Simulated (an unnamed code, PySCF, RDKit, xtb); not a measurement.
# CH6N2Se: a search for the lowest isomer, part 2 of 2

Given the formula CH6N2Se and nothing else, which arrangement of the atoms is the most stable in the gas at 298.15 K, and what are its properties?

xtb, the unnamed code and PySCF; isolated molecules.

## (12) Free energies and the winner

Energies in kcal/mol from c636a; G adds the thermal terms to the CCSD(T)/def2-SVP + MP2/def2-TZVPP - MP2/def2-SVP energy.

```tsv
label	SMILES	spin	r2SCAN-D4/def2-SVP, relaxed	HF/def2-SVP	MP2/def2-SVP	CCSD(T)/def2-SVP + MP2/def2-TZVPP - MP2/def2-SVP	G	share at equilibrium	T1
c636a	NC(N)[SeH]	singlet	0.0	0.0	0.0	0.0	0.0	100.0 %	0.010
c480a	NC[Se]N	singlet	10.7	9.5	10.3	4.3	5.1	< 0.1 %	0.010
c159a	NCN[SeH]	singlet	13.5	9.7	11.3	9.3	9.6	< 0.1 %	0.009
```

Lowest found: c636a, `NC(N)[SeH]`, a singlet of point group C1. Bond lengths: C1–N2 1.411 Å, C1–N3 1.414 Å, C1–Se4 2.145 Å, N2–H5 1.021 Å, N2–H6 1.017 Å, C1–H7 1.098 Å, N3–H8 1.018 Å, N3–H9 1.020 Å, Se4–H10 1.473 Å. Some angles: N2–C1–N3 112.4°, N2–C1–Se4 112.9°, N3–C1–Se4 108.2°, C1–N2–H5 111.4°, C1–N2–H6 111.3°, N2–C1–H7 110.5°, N3–C1–H7 110.6°, Se4–C1–H7 101.7°, C1–N3–H8 111.4°, C1–N3–H9 111.9°.

```xyz
10

C     0.1202    1.3246   -0.5363
N     1.3113    2.0589   -0.3524
N    -0.9569    2.1409   -0.9535
Se   -0.4856    0.2625    1.2257
H     1.2142    2.7457    0.3965
H     2.0864    1.4496   -0.1019
H     0.2799    0.5030   -1.2475
H    -1.8041    1.5944   -1.0935
H    -1.1639    2.8743   -0.2751
H     0.7293   -0.5661    1.3108
```

## (13) Density, orbitals and dipole (PBE0/def2-TZVPD)

Contents of input.yaml:

```yaml
crystal:
  periodic: [false, false, false]
  atoms:
    - {symbol: C, position_ang: [0.120243, 1.324586, -0.536339]}
    - {symbol: N, position_ang: [1.311259, 2.058868, -0.352381]}
    - {symbol: N, position_ang: [-0.956939, 2.140888, -0.953530]}
    - {symbol: Se, position_ang: [-0.485598, 0.262505, 1.225690]}
    - {symbol: H, position_ang: [1.214175, 2.745686, 0.396455]}
    - {symbol: H, position_ang: [2.086401, 1.449580, -0.101853]}
    - {symbol: H, position_ang: [0.279859, 0.502962, -1.247482]}
    - {symbol: H, position_ang: [-1.804095, 1.594385, -1.093488]}
    - {symbol: H, position_ang: [-1.163912, 2.874305, -0.275094]}
    - {symbol: H, position_ang: [0.729301, -0.566064, 1.310838]}
basis:
  gaussian:
    orbitals: def2-TZVPD
hamiltonian:
  xc: pbe0
output: {forces: true, orbitals: {seedname: orbitals}}
```

Run with:

```bash
$ dft run input.yaml --threads 2 --pin off --max-ram 4350MiB --events-out events.jsonl --progress --plain --runs-dir runs
```

The log of the run (excerpt; [...] marks lines left out):

```text
Warning: RAYON_NUM_THREADS=2 ignored (pool sized by the plan → 2); use --threads N
Functional definition: PBE0
  name "PBE0"
[...]
1291 factors; their error is unknown
[...]
mean field -69453.45463222 eV, -2552.3673804917 hartree, gradient 1.7e-5 eV, S^2 0.000000; 0 other end points of the search recorded, 0 dependent functions left out
[...]
reference -69453.45467792 eV, -2552.3673821712 hartree; 30, 30 occupied and 192, 192 virtual orbitals, 1291 factors
[...]
Atom 5 at     2.086401     1.449580    -0.101853 Å, force    -0.221332     0.161725    -0.101265 eV/Å
Atom 6 at     0.279859     0.502962    -1.247482 Å, force    -0.060438     0.287107     0.236403 eV/Å
Atom 7 at    -1.804095     1.594385    -1.093488 Å, force     0.247578     0.149112     0.012678 eV/Å
Atom 8 at    -1.163912     2.874305    -0.275094 Å, force     0.071438    -0.182416    -0.230307 eV/Å
Atom 9 at     0.729301    -0.566064     1.310838 Å, force    -0.050408     0.030294     0.013398 eV/Å
Dipole moment:     0.123105     0.108798    -0.029574 e Å
```

It took 7.5 s on 2 threads of Arm Neoverse V2, shared host; peak memory 0.61 GiB.

## (14) Frequencies after a tight-binding relaxation (GFN2-xTB)

Contents of start.xyz:

```xyz
10
c636a
C      0.120243     1.324586    -0.536339
N      1.311259     2.058868    -0.352381
N     -0.956939     2.140888    -0.953530
Se    -0.485598     0.262505     1.225690
H      1.214175     2.745686     0.396455
H      2.086401     1.449580    -0.101853
H      0.279859     0.502962    -1.247482
H     -1.804095     1.594385    -1.093488
H     -1.163912     2.874305    -0.275094
H      0.729301    -0.566064     1.310838
```

Run with:

```bash
$ xtb start.xyz --gfn 2 --ohess tight
```

The log of the run (excerpt; [...] marks lines left out):

```text
[...]
         ::                     SUMMARY                     ::
         :::::::::::::::::::::::::::::::::::::::::::::::::::::
         :: total energy             -14.195684750180 Eh    ::
         :: gradient norm              0.000226139492 Eh/a0 ::
         :: HOMO-LUMO gap              3.069498301151 eV    ::
         ::.................................................::
         :: SCC energy               -14.336883602239 Eh    ::
         :: -> isotropic ES            0.027639108100 Eh    ::
         :: -> anisotropic ES         -0.000127788605 Eh    ::
         :: -> anisotropic XC          0.009175223738 Eh    ::
         :: -> dispersion             -0.005085315872 Eh    ::
         :: repulsion energy           0.141198852059 Eh    ::
         :: add. restraining           0.000000000000 Eh    ::
         :: total charge               0.000000000000 e     ::
         :::::::::::::::::::::::::::::::::::::::::::::::::::::
[...]
          | TOTAL ENERGY              -14.195684750182 Eh   |
          | TOTAL ENTHALPY            -14.112931760777 Eh   |
          | TOTAL FREE ENERGY         -14.150910735971 Eh   |
          | GRADIENT NORM               0.000226110977 Eh/α |
[...]
```

## (15) Electronic excitations (TD-CAM-B3LYP/def2-SVPD)

An in-house driver calls PySCF's response routines at TD-CAM-B3LYP/def2-SVPD; it has no typed input.

The log of the run:

```text
coarse grid: 37584 points
cycle   1  E = -2552.3708968983  dE = -5.926e-01  |g| = 4.396e-01  |ddm| = 4.113e+00
cycle   2  E = -2552.3832252651  dE = -1.233e-02  |g| = 4.265e-01  |ddm| = 2.185e+00
cycle   3  E = -2552.4228791515  dE = -3.965e-02  |g| = 5.396e-02  |ddm| = 8.379e-01
cycle   4  E = -2552.4235006197  dE = -6.215e-04  |g| = 1.106e-02  |ddm| = 1.277e-01
cycle   5  E = -2552.4235494348  dE = -4.882e-05  |g| = 5.961e-03  |ddm| = 6.262e-02
cycle   6  E = -2552.4235597410  dE = -1.031e-05  |g| = 1.618e-03  |ddm| = 1.319e-02
cycle   7  E = -2552.4235609687  dE = -1.228e-06  |g| = 7.488e-04  |ddm| = 9.632e-03
final grid: 78504 points
cycle   8  E = -2552.4235489475  dE = -1.152e-07  |g| = 8.795e-04  |ddm| = 4.208e-03
cycle   9  E = -2552.4235488966  dE =  5.084e-08  |g| = 1.042e-03  |ddm| = 3.663e-03
cycle  10  E = -2552.4235491232  dE = -2.266e-07  |g| = 6.238e-05  |ddm| = 1.905e-03
cycle  11  E = -2552.4235491252  dE = -1.988e-09  |g| = 2.749e-05  |ddm| = 2.182e-04
cycle  12  E = -2552.4235491259  dE = -6.617e-10  |g| = 7.960e-06  |ddm| = 1.773e-04
converged SCF energy = -2552.4235491259

Static polarisability (au): isotropic 67.211, principal 55.253 61.971 84.409

Singlet excitations
state   eV       nm        f      main configurations
  1   4.3458    285.3   0.00304   H->L 0.86, H->L+4 0.08
  2   5.2455    236.4   0.03905   H-1->L 0.86
  3   5.4100    229.2   0.05144   H->L+1 0.85
  4   6.2934    197.0   0.26639   H-1->L+1 0.68, H->L+3 0.10, H->L+2 0.09
  5   6.3929    193.9   0.02796   H->L+2 0.70
  6   6.4025    193.6   0.03675   H-2->L 0.30, H->L+2 0.17, H-1->L+2 0.14
  7   6.6740    185.8   0.08739   H-1->L+2 0.43, H->L+4 0.35, H-1->L+3 0.08
  8   6.7501    183.7   0.05032   H->L+3 0.44, H->L+4 0.19, H-1->L+3 0.11

Triplet excitations (Tamm-Dancoff, eV): 3.9316 4.2739 4.9795
```

The roots found:

```tsv
excited state	energy (eV)	strength
1	4.346	0.0030
2	5.245	0.0391
3	5.410	0.0514
4	6.293	0.2664
5	6.393	0.0280
6	6.402	0.0367
7	6.674	0.0874
8	6.750	0.0503
```

## (16) NMR shieldings (GIAO PBE0/pcSseg-1)

An in-house driver calls PySCF's response routines at GIAO PBE0/pcSseg-1; it has no typed input.

The log of the run:

```text
coarse grid: 37584 points
cycle   1  E = -2551.9820032830  dE = -7.137e-01  |g| = 7.362e-01  |ddm| = 2.780e+00
cycle   2  E = -2551.9795300026  dE =  2.473e-03  |g| = 5.444e-01  |ddm| = 6.876e-01
cycle   3  E = -2552.0228094275  dE = -4.328e-02  |g| = 1.797e-01  |ddm| = 4.217e-01
cycle   4  E = -2552.0293524792  dE = -6.543e-03  |g| = 2.032e-02  |ddm| = 1.322e-01
cycle   5  E = -2552.0294259485  dE = -7.347e-05  |g| = 4.671e-03  |ddm| = 2.526e-02
cycle   6  E = -2552.0294319086  dE = -5.960e-06  |g| = 1.713e-03  |ddm| = 7.304e-03
final grid: 78504 points
cycle   7  E = -2552.0294245000  dE =  8.837e-07  |g| = 2.630e-03  |ddm| = 4.630e-03
cycle   8  E = -2552.0294219382  dE =  2.562e-06  |g| = 4.171e-03  |ddm| = 6.628e-03
cycle   9  E = -2552.0294260750  dE = -4.137e-06  |g| = 1.286e-04  |ddm| = 4.175e-03
cycle  10  E = -2552.0294260784  dE = -3.338e-09  |g| = 1.268e-05  |ddm| = 1.097e-04
cycle  11  E = -2552.0294260784  dE = -3.638e-11  |g| = 6.535e-06  |ddm| = 1.670e-05
converged SCF energy = -2552.0294260784

GIAO shielding tensors (ppm)
atom      isotropic    diamagn.    paramagn.     s11        s22        s33       span
  0 C       97.775     242.687    -144.911     51.038    110.284    132.005     80.967
  1 N      161.097     315.179    -154.082    118.697    153.401    211.193     92.496
  2 N      179.979     314.617    -134.638    144.006    177.895    218.037     74.031
  3 Se    1493.930    3001.254   -1507.325    782.437   1470.857   2228.495   1446.059
  4 H       29.511      30.785      -1.274     25.616     28.846     34.070      8.453
  5 H       29.398      31.180      -1.782     24.513     28.032     35.649     11.135
  6 H       24.923      29.712      -4.789     21.231     24.235     29.302      8.071
  7 H       29.483      30.851      -1.368     23.616     28.024     36.808     13.192
  8 H       29.683      30.637      -0.953     25.368     28.673     35.009      9.641
  9 H       28.913      31.269      -2.356     21.449     26.185     39.106     17.658
```

Isotropic shieldings, averaged over atoms that the bond graph makes equivalent (absolute, not shifts; non-relativistic, which misses 10 ppm and more beside bromine and heavier atoms):

```tsv
atoms	shielding (ppm)
C1	97.8
N2, N3	170.5
Se4	1493.9
H5, H6, H8, H9	29.52
H7	24.92
H10	28.91
```

## (17) The cation at the same geometry (PBE0/def2-TZVPD)

Contents of input.yaml:

```yaml
crystal:
  periodic: [false, false, false]
  atoms:
    - symbol: C
      position_ang: [0.120243, 1.324586, -0.536339]
    - symbol: "N"
      position_ang: [1.311259, 2.058868, -0.352381]
    - symbol: "N"
      position_ang: [-0.956939, 2.140888, -0.953530]
    - symbol: Se
      position_ang: [-0.485598, 0.262505, 1.225690]
    - symbol: H
      position_ang: [1.214175, 2.745686, 0.396455]
    - symbol: H
      position_ang: [2.086401, 1.449580, -0.101853]
    - symbol: H
      position_ang: [0.279859, 0.502962, -1.247482]
    - symbol: H
      position_ang: [-1.804095, 1.594385, -1.093488]
    - symbol: H
      position_ang: [-1.163912, 2.874305, -0.275094]
    - symbol: H
      position_ang: [0.729301, -0.566064, 1.310838]
basis:
  gaussian:
    orbitals: def2-TZVPD
total_charge: 1
magnetization:
  spin_polarized: true
  initial_magnetization: 1
hamiltonian:
  xc: {name: PBE0}
```

Run with:

```bash
$ dft run input.yaml --threads 2 --pin off --max-ram 4350MiB --events-out events.jsonl --progress --plain --runs-dir runs
```

The log of the run (excerpt; [...] marks lines left out):

```text
Warning: RAYON_NUM_THREADS=2 ignored (pool sized by the plan → 2); use --threads N
Functional definition: PBE0
  name "PBE0"
[...]
1291 factors; their error is unknown
[...]
mean field -69445.02202406 eV, -2552.0574878575 hartree, gradient 1.4e-5 eV, S^2 0.757210; 2 other end points of the search recorded, 0 dependent functions left out
reference -69445.02205788 eV, -2552.0574891007 hartree; 30, 29 occupied and 192, 193 virtual orbitals, 1291 factors
Total energy: -69445.02205788 eV, -2552.0574891007 hartree
```

It took 28 s on 2 threads of Arm Neoverse V2, shared host; peak memory 1.1 GiB.

Difference from the parent: 8.43 eV.

## (18) The anion at the same geometry (PBE0/def2-TZVPD)

Contents of input.yaml:

```yaml
crystal:
  periodic: [false, false, false]
  atoms:
    - {symbol: C, position_ang: [0.120243, 1.324586, -0.536339]}
    - {symbol: N, position_ang: [1.311259, 2.058868, -0.352381]}
    - {symbol: "N", position_ang: [-0.956939, 2.140888, -0.953530]}
    - {symbol: Se, position_ang: [-0.485598, 0.262505, 1.225690]}
    - {symbol: H, position_ang: [1.214175, 2.745686, 0.396455]}
    - {symbol: H, position_ang: [2.086401, 1.449580, -0.101853]}
    - {symbol: H, position_ang: [0.279859, 0.502962, -1.247482]}
    - {symbol: H, position_ang: [-1.804095, 1.594385, -1.093488]}
    - {symbol: H, position_ang: [-1.163912, 2.874305, -0.275094]}
    - {symbol: H, position_ang: [0.729301, -0.566064, 1.310838]}
basis:
  gaussian:
    orbitals: def2-TZVPD
total_charge: -1
magnetization:
  spin_polarized: true
  initial_magnetization: 1
hamiltonian:
  xc: pbe0
scf:
  lower_state_search: off
```

Run with:

```bash
$ dft run input.yaml --threads 2 --pin off --max-ram 4350MiB --events-out events.jsonl --progress --plain --runs-dir runs
```

The log of the run (excerpt; [...] marks lines left out):

```text
Warning: RAYON_NUM_THREADS=2 ignored (pool sized by the plan → 2); use --threads N
Functional definition: PBE0
  name "PBE0"
[...]
1291 factors; their error is unknown
[...]
mean field -69452.66803243 eV, -2552.3384734827 hartree, gradient 2.4e-6 eV, S^2 0.751773; 0 other end points of the search recorded, 0 dependent functions left out
reference -69452.66807442 eV, -2552.3384750255 hartree; 31, 30 occupied and 191, 192 virtual orbitals, 1291 factors
Total energy: -69452.66807442 eV, -2552.3384750255 hartree
Checks for a lower state left out: stability, starts, cluster_reference, orbital_swaps, neighbouring_geometries, increment
```

It took 12 s on 2 threads of Arm Neoverse V2, shared host; peak memory 0.69 GiB.

Parent less the species with the added electron: -0.79 eV. The extra electron isn't bound at this geometry, so the number measures the basis, not the molecule.

## (19) The triplet at the same geometry (PBE0/def2-TZVPD)

Contents of input.yaml:

```yaml
basis:
  gaussian:
    orbitals: def2-TZVPD
crystal:
  periodic: [false, false, false]
  atoms:
    - {symbol: C, position_ang: [0.120243, 1.324586, -0.536339]}
    - {symbol: N, position_ang: [1.311259, 2.058868, -0.352381]}
    - {symbol: N, position_ang: [-0.956939, 2.140888, -0.953530]}
    - {symbol: Se, position_ang: [-0.485598, 0.262505, 1.225690]}
    - {symbol: H, position_ang: [1.214175, 2.745686, 0.396455]}
    - {symbol: H, position_ang: [2.086401, 1.449580, -0.101853]}
    - {symbol: H, position_ang: [0.279859, 0.502962, -1.247482]}
    - {symbol: H, position_ang: [-1.804095, 1.594385, -1.093488]}
    - {symbol: H, position_ang: [-1.163912, 2.874305, -0.275094]}
    - {symbol: H, position_ang: [0.729301, -0.566064, 1.310838]}
magnetization:
  spin_polarized: true
  initial_magnetization: 2
hamiltonian:
  xc: {name: PBE0}
```

Run with:

```bash
$ dft run input.yaml --threads 2 --pin off --max-ram 4350MiB --events-out events.jsonl --progress --plain --runs-dir runs
```

The log of the run (excerpt; [...] marks lines left out):

```text
Warning: RAYON_NUM_THREADS=2 ignored (pool sized by the plan → 2); use --threads N
Functional definition: PBE0
  name "PBE0"
[...]
1291 factors; their error is unknown
[...]
mean field -69449.52567074 eV, -2552.2229938205 hartree, gradient 1.1e-5 eV, S^2 2.008223; 4 other end points of the search recorded, 0 dependent functions left out
reference -69449.52572932 eV, -2552.2229959731 hartree; 31, 29 occupied and 191, 193 virtual orbitals, 1291 factors
Total energy: -69449.52572932 eV, -2552.2229959731 hartree
```

Run time: 29 s. Hardware: 2 threads of Arm Neoverse V2, shared host; peak memory 1.1 GiB.

It lies 3.93 eV above the singlet.

## (20) Results

The summary covers parts 1 to 2.

```
                                                     quantity                                                                     value
                                       lowest structure found                                                   NC(N)[SeH], singlet, C1
                                                next finalist                                NC[Se]N, singlet, 5.1 kcal/mol higher in G
                    share at equilibrium, among the finalists                                                                   100.0 %
                                                       funnel  84 starts, 75 minima at GFN2-xTB, 20 screening runs, 6 relaxed, 3 ranked
harmonic wavenumbers, lowest and highest (r2SCAN-D4/def2-SVP)                                                         162 and 3617 cm⁻¹
                          rotational constants, same geometry                                              0.2858, 0.0871, 0.07107 cm⁻¹
                              dipole moment (PBE0/def2-TZVPD)                                                                    0.80 D
                                HOMO energy (PBE0/def2-TZVPD)                                                                  -6.35 eV
                                LUMO energy (PBE0/def2-TZVPD)                                                                  -0.57 eV
                              HOMO–LUMO gap (PBE0/def2-TZVPD)                                                                   5.79 eV
                   lowest excitation (TD-CAM-B3LYP/def2-SVPD)                                                       4.35 eV (f = 0.003)
                 strongest of the states computed, same level                                                       6.29 eV (f = 0.266)
          lowest triplet excitation, same level, Tamm-Dancoff                                                                   3.93 eV
                                   vertical ionisation energy                                                                   8.43 eV
                                   vertical electron affinity                        -0.79 eV (unbound: the value depends on the basis)
                                vertical triplet less singlet                                                                  +3.93 eV
```

In words: The lowest structure found is `NC(N)[SeH]`. Among the finalists first place is clear (5.1 kcal/mol); structures outside the list aren't covered. r2SCAN-D4/def2-SVP, relaxed, HF/def2-SVP and MP2/def2-SVP already put its bonding pattern lowest among the structures in one piece. 2 minima inside the window were never screened. A loose complex, c522, lay +2.6 kcal/mol from the best structure in one piece at the screening level; it was neither relaxed nor ranked, and may be the true minimum. The search is not exhaustive (a finite list of starts, one conformer a finalist), so a lower isomer can't be ruled out. Patterns outside the rules of the enumeration were met only by chance. The lowest isomer need not be the one that is made and kept in a bottle, which depends on barriers.
